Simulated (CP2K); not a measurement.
# C2H3BClNO2 (SMILES BOC(Cl)OC#N): PM6

What is the vertical ionisation energy of C2H3BClNO2 at PM6? 

Program for the calculation: CP2K 2026.2.

3 further runs of the same task are left out: 1 that didn't finish, 2 set aside as unsound or not needed.

**1. The system as given**

C2H3BClNO2 has 10 atoms, charge 0, and is taken as a singlet. As SMILES, `BOC(Cl)OC#N`. Geometry: a rough force-field guess. This is one conformer, not always the lowest.

Bond lengths: B1–O2 1.515 Å, O2–C3 1.415 Å, C3–Cl4 1.701 Å, C3–O5 1.416 Å, O5–C6 1.387 Å, C6–N7 1.159 Å, B1–H8 1.217 Å, B1–H9 1.146 Å, C3–H10 1.167 Å. Some angles: B1–O2–C3 111.4°, O2–C3–Cl4 109.2°, O2–C3–O5 110.4°, Cl4–C3–O5 111.3°, C3–O5–C6 122.1°, O5–C6–N7 177.9°, O2–B1–H8 117.3°, O2–B1–H9 119.8°, O2–C3–H10 110.4°, Cl4–C3–H10 103.4°.

**2. Energy and forces at PM6**

molecule.xyz reads:

```xyz
10

B      0.970100    -1.410400    -0.601000
O     -0.405500    -1.407900     0.033400
C     -0.694800    -0.158800     0.631000
Cl    -1.991800    -0.343200     1.715800
O     -0.987100     0.807900    -0.361300
C     -0.282400     1.997700    -0.462200
N      0.342100     2.970000    -0.556200
H      1.057800    -1.007800    -1.746600
H      1.888200    -1.675900     0.031000
H      0.186400     0.177400     1.319000
```

gas.inp reads:

```
&FORCE_EVAL
 METHOD Quickstep
 &DFT
  CHARGE 0
  MULTIPLICITY 1
  &QS
   METHOD PM6
   EPS_DEFAULT 1.0E-10
   &SE
    &COULOMB
     CUTOFF [angstrom] 50
     RC_RANGE [angstrom] 0
    &END COULOMB
    &EXCHANGE
     CUTOFF [angstrom] 50
     RC_RANGE [angstrom] 0
    &END EXCHANGE
   &END SE
  &END QS
  &POISSON
   PERIODIC NONE
   POISSON_SOLVER ANALYTIC
  &END POISSON
  &SCF
   SCF_GUESS ATOMIC
   EPS_SCF 1.0E-07
   MAX_SCF 30
   &OT ON
    MINIMIZER DIIS
    PRECONDITIONER FULL_ALL
   &END OT
   &OUTER_SCF
    EPS_SCF 1.0E-07
    MAX_SCF 5
   &END OUTER_SCF
  &END SCF
  &PRINT
   &MOMENTS
    PERIODIC F
    REFERENCE COM
    MAX_MOMENT 1
   &END MOMENTS
   &MO_CUBES
    NLUMO 1
    NHOMO -1
    WRITE_CUBE F
   &END MO_CUBES
   &HIRSHFELD OFF
   &END HIRSHFELD
  &END PRINT
 &END DFT
 ! atoms, cell and kinds
 &SUBSYS
  ! vacuum box
  &CELL
   ABC [angstrom] 13.9 14.6 13.5
   PERIODIC NONE
  &END CELL
  &TOPOLOGY
   COORD_FILE_NAME molecule.xyz
   COORD_FILE_FORMAT XYZ
   &CENTER_COORDINATES
   &END CENTER_COORDINATES
  &END TOPOLOGY
 &END SUBSYS
 &PRINT
  &FORCES ON
  &END FORCES
 &END PRINT
&END FORCE_EVAL

&GLOBAL
 PROJECT_NAME gas
 RUN_TYPE ENERGY_FORCE
 PRINT_LEVEL MEDIUM
&END GLOBAL
```

Started as:

```console
$ OMP_NUM_THREADS=1 cp2k.psmp gas.inp > gas.out
```

What it wrote:

```text
CP2K| version string:                                       CP2K version 2026.2
[...]
 GLOBAL| Method name                                                        CP2K
[...]
 GLOBAL| Run type                                                   ENERGY_FORCE
[...]
                             - Atoms:                                         10
[...]
                             - Spherical basis functions:                     36
[...]
 Number of electrons:                                                         38
[...]
     1 OT DIIS     0.15E+00    0.0     0.33075732       -43.2170442169 -4.32E+01
[...]
    15 OT DIIS     0.15E+00    0.0     0.00000002       -49.8211213311 -2.29E-12
  *** SCF run converged in    15 steps ***
  Core-core repulsion energy [eV]:                           3271.69655762798948
  Core Hamiltonian energy [eV]:                             -2193.85544779329939
  Two-electron integral energy [eV]:                        -4867.08553307883540
  Electronic energy [eV]:                                   -4627.39821433271663
  Total energy [eV]:                                        -1355.70165670472716
  Atomic reference energy [eV]:                              1354.60224812459410
  Heat of formation [kcal/mol]:                               -25.35296615767275
[...]
 SE_DIPOLE| Moment [Debye]         -1.85079820       1.80865334      -1.02701220
 SE_DIPOLE| Derivative [a.u.]       0.00000000       0.00000000       0.00000000
 *** WARNING in qs_scf_post_se.F:140 :: Printing of MO cube files not ***
 *** implemented for Semi-Empirical method.                           ***
 ENERGY| Total FORCE_EVAL ( QS ) energy [hartree]            -49.821121331103811
 FORCES| Atomic forces [hartree/bohr]
 FORCES|   Atom     x               y               z               |f|
 FORCES|      1 -3.52306411E-02  1.84063411E-02 -2.10269270E-02   4.49680233E-02
 FORCES|      2  2.69155828E-02  2.95956216E-02 -1.16744289E-02   4.16730333E-02
 FORCES|      3  6.85212904E-02 -1.65450395E-02  2.35624294E-02   7.43242467E-02
 FORCES|      4 -3.72692648E-02 -5.68417240E-03  1.39256582E-02   4.01899474E-02
 FORCES|      5  1.44154667E-03  4.93997603E-02 -3.70272315E-02   6.17529777E-02
 FORCES|      6 -4.50766464E-03 -4.02310119E-02  1.78213795E-02   4.42318316E-02
 FORCES|      7 -1.36214759E-02 -1.25681267E-02 -2.09013842E-03   1.86513028E-02
 FORCES|      8 -8.79987901E-03 -9.09888254E-03  1.68549375E-02   2.10788153E-02
 FORCES|      9  9.22475344E-03 -1.01299261E-02  1.67824637E-02   2.16647771E-02
 FORCES|     10 -6.67424781E-03 -3.14456378E-03 -1.71281425E-02   1.86495880E-02
 FORCES| Sum    -2.22044605E-16 -1.94289029E-16 -3.33066907E-16
 FORCES| Total atomic force                                       4.44955726E-16
[...]
```

Run time: 0.62 s. Hardware: 1 thread of Arm Neoverse V1, shared host.

**3. The doublet cation, same level**

molecule.xyz is that of step 2.

gas.inp reads:

```
&global
  project gas
  run_type ENERGY_FORCE
  print_level MEDIUM
&end

&force_eval
  method Quickstep
  &dft
    charge 1
    multiplicity 2
    unrestricted_kohn_sham T
    &qs
      method PM6
      eps_default 1.0E-10
      &se
        &coulomb
          cutoff [angstrom] 50
          rc_range [angstrom] 0
        &end
        &exchange
          cutoff [angstrom] 50
          rc_range [angstrom] 0
        &end
      &end
    &end
    # no periodic images
    &poisson
      periodic NONE
      poisson_solver ANALYTIC
    &end
    # self-consistent field
    &scf
      scf_guess ATOMIC
      eps_scf 1.0E-07
      max_scf 30
      &ot
        minimizer DIIS
        preconditioner FULL_SINGLE_INVERSE
      &end
      &outer_scf
        eps_scf 1.0E-07
        max_scf 5
      &end
    &end
    &print
      &moments
        periodic F
        reference COM
        max_moment 1
      &end
      &mo_cubes
        nlumo 1
        nhomo -1
        write_cube F
      &end
      &hirshfeld OFF
      &end
    &end
  &end
  # structure
  &subsys
    &cell
      abc 13.9 14.6 13.5
      periodic NONE
    &end
    &topology
      coord_file_name molecule.xyz
      coord_file_format XYZ
      &center_coordinates
      &end
    &end
  &end
  # extra output
  &print
    &forces ON
    &end
  &end
&end
```

Started as:

```console
$ OMP_NUM_THREADS=1 cp2k.psmp -i gas.inp > gas.out 2>&1
```

What it wrote:

```text
CP2K| version string:                                       CP2K version 2026.2
[...]
 GLOBAL| Method name                                                        CP2K
[...]
 GLOBAL| Run type                                                   ENERGY_FORCE
[...]
                             - Atoms:                                         10
[...]
                             - Spherical basis functions:                     36
[...]
 Number of electrons:                                                         19
[...]
     1 OT DIIS     0.80E-01    0.0     0.11287316       -42.7609990909 -4.28E+01
[...]
    10 OT DIIS     0.80E-01    0.0     0.00000010       -49.4357566959 -7.03E-12
  *** SCF run converged in    10 steps ***
  Core-core repulsion energy [eV]:                           3271.69655762798948
  Core Hamiltonian energy [eV]:                             -2144.23055316209002
  Two-electron integral energy [eV]:                        -4945.36271231484898
  Electronic energy [eV]:                                   -4616.91190931951405
  Total energy [eV]:                                        -1345.21535169152457
  Atomic reference energy [eV]:                              1354.60224812459410
  Heat of formation [kcal/mol]:                               216.46699133852238
[...]
 SE_DIPOLE| Moment [Debye]         -5.40119287       6.30974110       0.95115803
 SE_DIPOLE| Derivative [a.u.]       0.00000000       0.00000000       0.00000000
 *** WARNING in qs_scf_post_se.F:140 :: Printing of MO cube files not ***
 *** implemented for Semi-Empirical method.                           ***
 ENERGY| Total FORCE_EVAL ( QS ) energy [hartree]            -49.435756695908154
 FORCES| Atomic forces [hartree/bohr]
 FORCES|   Atom     x               y               z               |f|
 FORCES|      1 -6.05374249E-02  1.06258855E-02 -6.87330389E-03   6.18460311E-02
 FORCES|      2  5.70134202E-02 -1.23950201E-02 -3.85125150E-02   6.99098020E-02
 FORCES|      3  2.92437133E-02  4.40645356E-02  4.19495402E-02   6.75029036E-02
 FORCES|      4 -2.49751697E-02 -6.75250954E-03  4.67671481E-03   2.62911990E-02
 FORCES|      5 -4.41265641E-03  2.23507530E-02 -2.83289442E-02   3.63532224E-02
 FORCES|      6  1.16404588E-02 -2.12622998E-02  1.74068987E-02   2.98426842E-02
 FORCES|      7 -1.80846519E-02 -1.73502824E-02 -2.15995953E-03   2.51545694E-02
 FORCES|      8 -5.69790131E-03 -5.67724837E-03  6.52685870E-03   1.03584320E-02
 FORCES|      9  1.69185346E-02 -9.06295148E-03  1.67375414E-02   2.54660401E-02
 FORCES|     10 -1.10832266E-03 -4.54086232E-03 -1.14228313E-02   1.23421588E-02
 FORCES| Sum    -1.16573418E-15  2.22044605E-15  1.59594560E-16
 FORCES| Total atomic force                                       2.51292404E-15
[...]
```

Run time: 1.4 s. Hardware: 1 thread of Arm Neoverse V1, shared host.

**4. What came out**

At PM6:

| quantity | value |
| --- | --- |
| singlet C2H3BClNO2: total energy | -49.82112 Eh |
| singlet C2H3BClNO2: dipole moment | 2.78 D |
| singlet C2H3BClNO2: heat of formation at this unrelaxed shape | -25.4 kcal/mol |
| singlet C2H3BClNO2: largest force on an atom | 3.822 eV/Å |
| doublet cation: total energy | -49.43576 Eh |
| doublet cation: heat of formation at this unrelaxed shape | 216.5 kcal/mol |
| doublet cation: largest force on an atom | 3.595 eV/Å |
| vertical ionisation energy (to the doublet cation) | 10.486 eV |

The vertical ionisation energy comes to 10.49 eV (1012 kJ/mol). The largest force (singlet C2H3BClNO2) is 3.82 eV/Å: the shape isn't a stationary point for this species at this level.
